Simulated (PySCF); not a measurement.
# C4H11Nb (Nb(CH2)Me3): the cost of one run

Method: levels as typed in each script, gas phase, geometry from GFN2-xTB; program: PySCF 2.14.0.

**1. Where the work starts**

16 atoms, charge 0, spin multiplicity 1.

Bond lengths: Nb1–C2 1.995 Å, Nb1–C5 2.239 Å, Nb1–C9 2.261 Å, Nb1–C13 2.240 Å, C2–H3 1.096 Å, C2–H4 1.096 Å, C5–H6 1.100 Å, C5–H7 1.099 Å, C5–H8 1.100 Å, C9–H10 1.095 Å, C9–H11 1.102 Å, C9–H12 1.096 Å, C13–H14 1.100 Å, C13–H15 1.099 Å, C13–H16 1.101 Å. Angles: C2–Nb1–C5 107.4°, C2–Nb1–C9 99.6°, C2–Nb1–C13 107.3°, C5–Nb1–C9 111.5°, C5–Nb1–C13 118.4°, C9–Nb1–C13 110.8°, Nb1–C2–H3 124.9°, Nb1–C2–H4 124.9°, H3–C2–H4 110.2°, Nb1–C5–H6 109.5°, Nb1–C5–H7 111.6°, Nb1–C5–H8 114.0°, H6–C5–H7 107.2°, H6–C5–H8 107.2°, H7–C5–H8 107.1°, Nb1–C9–H10 113.1°, Nb1–C9–H11 108.8°, Nb1–C9–H12 112.3° and more.

Geometry (Å):

```tsv
atom	x (Å)	y (Å)	z (Å)
Nb1	-0.0039	-0.0458	-0.0004
C2	0.0051	0.3601	-1.9536
H3	0.9064	0.4603	-2.5687
H4	-0.8908	0.4989	-2.5694
C5	-1.9669	-1.0134	0.4729
H6	-2.1413	-0.9778	1.5589
H7	-1.9772	-2.0721	0.1773
H8	-2.8309	-0.5338	-0.0105
C9	0.1025	2.0572	0.8242
H10	0.9660	2.6206	0.4555
H11	0.1828	2.0038	1.9218
H12	-0.7917	2.6435	0.5852
C13	1.8768	-1.1736	0.4558
H14	2.7720	-0.7748	-0.0434
H15	1.7921	-2.2324	0.1729
H16	2.0670	-1.1415	1.5395
```

**2. Excited states (LC-wPBE/def2-svp)**

File input.py:

```python
import numpy as np
from pyscf import gto, scf, dft, tdscf
from pyscf.scf import atom_ks, atom_hf
from scipy.linalg import block_diag

def solve(mol, dm0=None, hcore=None):
    mf = (dft.UKS if mol.spin else dft.RKS)(mol, xc='lc_wpbe')
    mf.grids.level = 3
    mf = mf.density_fit(auxbasis='def2-universal-jkfit')
    mf.conv_tol, mf.max_cycle = 1e-8, 80
    if hcore is not None:
        mf.get_hcore = lambda *args: hcore
    mf.kernel(dm0)
    if not mf.converged:
        mf = mf.newton().run(mf.mo_coeff, mf.mo_occ, max_cycle=30)
    assert mf.converged, 'SCF not converged'
    return mf

mol = gto.M(atom='''
Nb    -0.00387    -0.04576    -0.00037
C      0.00507     0.36008    -1.95361
H      0.90639     0.46029    -2.56873
H     -0.89082     0.49891    -2.56940
C     -1.96693    -1.01342     0.47294
H     -2.14127    -0.97780     1.55893
H     -1.97721    -2.07209     0.17731
H     -2.83089    -0.53382    -0.01051
C      0.10249     2.05719     0.82423
H      0.96605     2.62056     0.45553
H      0.18283     2.00384     1.92181
H     -0.79169     2.64349     0.58520
C      1.87676    -1.17357     0.45580
H      2.77203    -0.77480    -0.04342
H      1.79214    -2.23236     0.17287
H      2.06697    -1.14154     1.53949
''', basis='def2-svp', ecp={'Nb': 'def2-svp'}, charge=0, spin=0, verbose=4)
mf = solve(mol)
td = mf.TDA()
td.nstates, td.singlet, td.conv_tol = 4, True, 1e-5
td.kernel()
td.analyze()
x, y = np.array([p[0] for p in td.xy]), np.array([p[1] + 0 * p[0] for p in td.xy])
f, mu = td.oscillator_strength(), td.transition_dipole()
nto = [td.get_nto(state=i + 1, verbose=4) for i in range(len(td.e))]
# spherically averaged free atoms, for the promolecule
atom_ks.AtomSphAverageRKS.init_guess_by_vsap = lambda self, mol=None: self.init_guess_by_minao(mol)  # core potentials
atm = atom_ks.get_atm_nrks(mol, xc='lc_wpbe')
pro = block_diag(*[(atm[a[0]][2] * atm[a[0]][3]) @ atm[a[0]][2].T for a in mol._atom])
np.savez('result.npz', e=td.e, f=f, ok=td.converged, w=[n[0] for n in nto], nto=[n[1] for n in nto], x=x, y=y, c=mf.mo_coeff, occ=mf.mo_occ, eps=mf.mo_energy, pro=pro, mu=mu)
```

On the command line:

```sh
OMP_NUM_THREADS=1 python input.py
```

Q: Estimate wall time and peak memory on 1 thread of Intel Xeon at 2.50GHz (Skylake/Cascade Lake), shared host.

About 9.2 min, with a peak of 0.78 GiB.
